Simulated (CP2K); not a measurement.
# BPNH3Cl (SMILES NB([PH])Cl): GFN2-xTB

Aim: the vertical electron affinity of BPNH3Cl at GFN2-xTB, from 2 runs. 

The calculation is run with CP2K 2026.2.

1 further run of the same task is left out (set aside as unsound or not needed).

**1. Starting point**

BPNH3Cl: 7 atoms, total charge 0, spin state doublet. SMILES: `NB([PH])Cl`. The coordinates come from a GFN2-xTB relaxation. This is one conformer, not always the lowest.

Bond lengths: N1–B2 1.389 Å, B2–P3 1.906 Å, B2–Cl4 1.745 Å, N1–H5 1.007 Å, N1–H6 1.007 Å, P3–H7 1.389 Å. Angles: N1–B2–P3 120.0°, N1–B2–Cl4 117.7°, P3–B2–Cl4 122.4°, B2–N1–H5 123.6°, B2–N1–H6 123.2°, B2–P3–H7 95.4°, H5–N1–H6 113.2°.

**2. The energy at GFN2-xTB**

File molecule.pdb:

```
HETATM    1 N    MOL A   1      -0.591   1.061  -0.039  1.00  0.00           N
HETATM    2 B    MOL A   1      -0.021  -0.201  -0.149  1.00  0.00           B
HETATM    3 P    MOL A   1       1.337  -0.742   1.074  1.00  0.00           P
HETATM    4 Cl   MOL A   1      -0.589  -1.237  -1.433  1.00  0.00          CL
HETATM    5 H    MOL A   1      -1.316   1.400  -0.650  1.00  0.00           H
HETATM    6 H    MOL A   1      -0.330   1.723   0.673  1.00  0.00           H
HETATM    7 H    MOL A   1       1.511  -2.005   0.524  1.00  0.00           H
END
```

File mol.inp:

```
&GLOBAL
    PROJECT mol
    RUN_TYPE ENERGY
    PRINT_LEVEL MEDIUM
&END GLOBAL

&FORCE_EVAL
    METHOD QS
    &DFT
        CHARGE 0
        MULTIPLICITY 2
        UKS T
        &QS
            METHOD XTB
            EPS_DEFAULT 1.0E-10
            &XTB
                GFN_TYPE TBLITE
                &TBLITE
                    METHOD GFN2
                &END TBLITE
                CHECK_ATOMIC_CHARGES F
            &END XTB
        &END QS
        &POISSON
            PERIODIC NONE
            POISSON_SOLVER ANALYTIC
        &END POISSON
        ! SCF settings
        &SCF
            SCF_GUESS ATOMIC
            EPS_SCF 1.0E-06
            MAX_SCF 150
            ADDED_MOS 4
            &DIAGONALIZATION
                ALGORITHM STANDARD
            &END DIAGONALIZATION
            &MIXING
                METHOD DIRECT_P_MIXING
                ALPHA 0.4
            &END MIXING
        &END SCF
        &PRINT
            &MOMENTS
                PERIODIC F
                REFERENCE COM
                MAX_MOMENT 1
            &END MOMENTS
            &MO ON
                ENERGIES T
                OCCUPATION_NUMBERS T
                NDIGITS 6
                &EACH
                    QS_SCF 0
                &END EACH
                ADD_LAST NUMERIC
            &END MO
            &HIRSHFELD OFF
            &END HIRSHFELD
        &END PRINT
    &END DFT
    &SUBSYS
        &CELL
            ABC [angstrom] 10.8 11.7 10.5
            PERIODIC NONE
        &END CELL
        &TOPOLOGY
            COORD_FILE_NAME molecule.pdb
            COORD_FILE_FORMAT PDB
            CONN_FILE_FORMAT OFF
            &CENTER_COORDINATES
            &END CENTER_COORDINATES
        &END TOPOLOGY
    &END SUBSYS
&END FORCE_EVAL
```

The run is started by

```bash
OMP_NUM_THREADS=1 cp2k.psmp -i mol.inp > mol.out 2>&1
```

Output, shortened:

```text
CP2K| version string:                                       CP2K version 2026.2
[...]
 GLOBAL| Method name                                                        CP2K
[...]
 GLOBAL| Run type                                                         ENERGY
[...]
                             - Atoms:                                          7
[...]
                             - Spherical basis functions:                     29
[...]
 Number of electrons:                                                         12
[...]
  *** SCF run converged in    19 steps ***
[...]
  Fermi energy:                                                -0.34787612050501
[...]
 TB_DIPOLE| Moment [Debye]         -0.22089762       2.28339982       1.16973824
 TB_DIPOLE| Derivative [a.u.]       0.00000000       0.00000000       0.00000000
[...]
 ENERGY| Total FORCE_EVAL ( QS ) energy [hartree]            -12.769561599446495
[...]
```

Run time: 1 s. Hardware: 1 thread of Intel Xeon 6975P-C (Granite Rapids), shared host; peak memory 0.19 GiB.

**3. The singlet anion**

molecule.pdb is that of step 2.

File qs.inp:

```
&GLOBAL
  PROJECT qs
  RUN_TYPE ENERGY
  PRINT_LEVEL MEDIUM
&END

&FORCE_EVAL
  METHOD QUICKSTEP
  &DFT
    CHARGE -1
    &QS
      METHOD XTB
      EPS_DEFAULT 1.0E-10
      &XTB
        GFN_TYPE TBLITE
        &TBLITE
          METHOD GFN2
        &END
        CHECK_ATOMIC_CHARGES F
      &END
    &END
    &POISSON
      PERIODIC NONE
      POISSON_SOLVER ANALYTIC
    &END
    &SCF
      SCF_GUESS ATOMIC
      EPS_SCF 1.0E-06
      MAX_SCF 150
      ADDED_MOS 8
      &DIAGONALIZATION
        ALGORITHM STANDARD
      &END
      &MIXING
        METHOD DIRECT_P_MIXING
        ALPHA 0.4
      &END
    &END
    &PRINT
      &MOMENTS
        PERIODIC F
        REFERENCE COM
        MAX_MOMENT 1
      &END
      &MO ON
        ENERGIES T
        OCCUPATION_NUMBERS T
        NDIGITS 6
        &EACH
          QS_SCF 0
        &END
        ADD_LAST NUMERIC
      &END
      &HIRSHFELD OFF
      &END
    &END
  &END
  &SUBSYS
    &CELL
      ABC 10.8 11.7 10.5
      PERIODIC NONE
    &END
    &TOPOLOGY
      COORD_FILE_NAME molecule.pdb
      COORD_FILE_FORMAT PDB
      CONN_FILE_FORMAT OFF
      &CENTER_COORDINATES
      &END
    &END
  &END
&END
```

The run is started by

```bash
OMP_NUM_THREADS=1 cp2k.psmp qs.inp > qs.out
```

Output, shortened:

```text
CP2K| version string:                                       CP2K version 2026.2
[...]
 GLOBAL| Method name                                                        CP2K
[...]
 GLOBAL| Run type                                                         ENERGY
[...]
                             - Atoms:                                          7
[...]
                             - Spherical basis functions:                     29
[...]
 Number of electrons:                                                         24
[...]
  *** SCF run converged in    17 steps ***
[...]
  Fermi energy:                                                -0.04345546435713
[...]
 TB_DIPOLE| Moment [Debye]         -4.03684207       2.40441858      -3.12899108
 TB_DIPOLE| Derivative [a.u.]       0.00000000       0.00000000       0.00000000
[...]
 ENERGY| Total FORCE_EVAL ( QS ) energy [hartree]            -13.007841076850696
[...]
```

Wall time 1 s (1 thread of Intel Xeon 6975P-C (Granite Rapids), shared host); peak memory 0.19 GiB.

**4. Results**

Level: GFN2-xTB.

| quantity | value |
| --- | --- |
| doublet BPNH3Cl: total energy | -12.76956 Eh |
| doublet BPNH3Cl: dipole moment (from atomic charges alone) | 2.58 D |
| doublet BPNH3Cl: HOMO energy (highest over α and β) | -9.82 eV |
| doublet BPNH3Cl: LUMO energy (lowest over α and β) | -9.11 eV |
| singlet anion: total energy | -13.00784 Eh |
| singlet anion: HOMO energy | -4.00 eV |
| singlet anion: LUMO energy | -0.29 eV |
| singlet anion: HOMO–LUMO gap | 3.72 eV |
| vertical electron affinity (to the singlet anion) | 6.484 eV |

At fixed nuclei the extra electron is bound by 6.48 eV (150 kcal/mol). A minimal valence basis can't be trusted even for the sign of an electron affinity. xTB total energies overstate such differences by several eV unless an empirical shift is taken off; none is applied here. The dipole (doublet BPNH3Cl) comes from point charges on the atoms alone, without atomic dipoles, so it is partial.
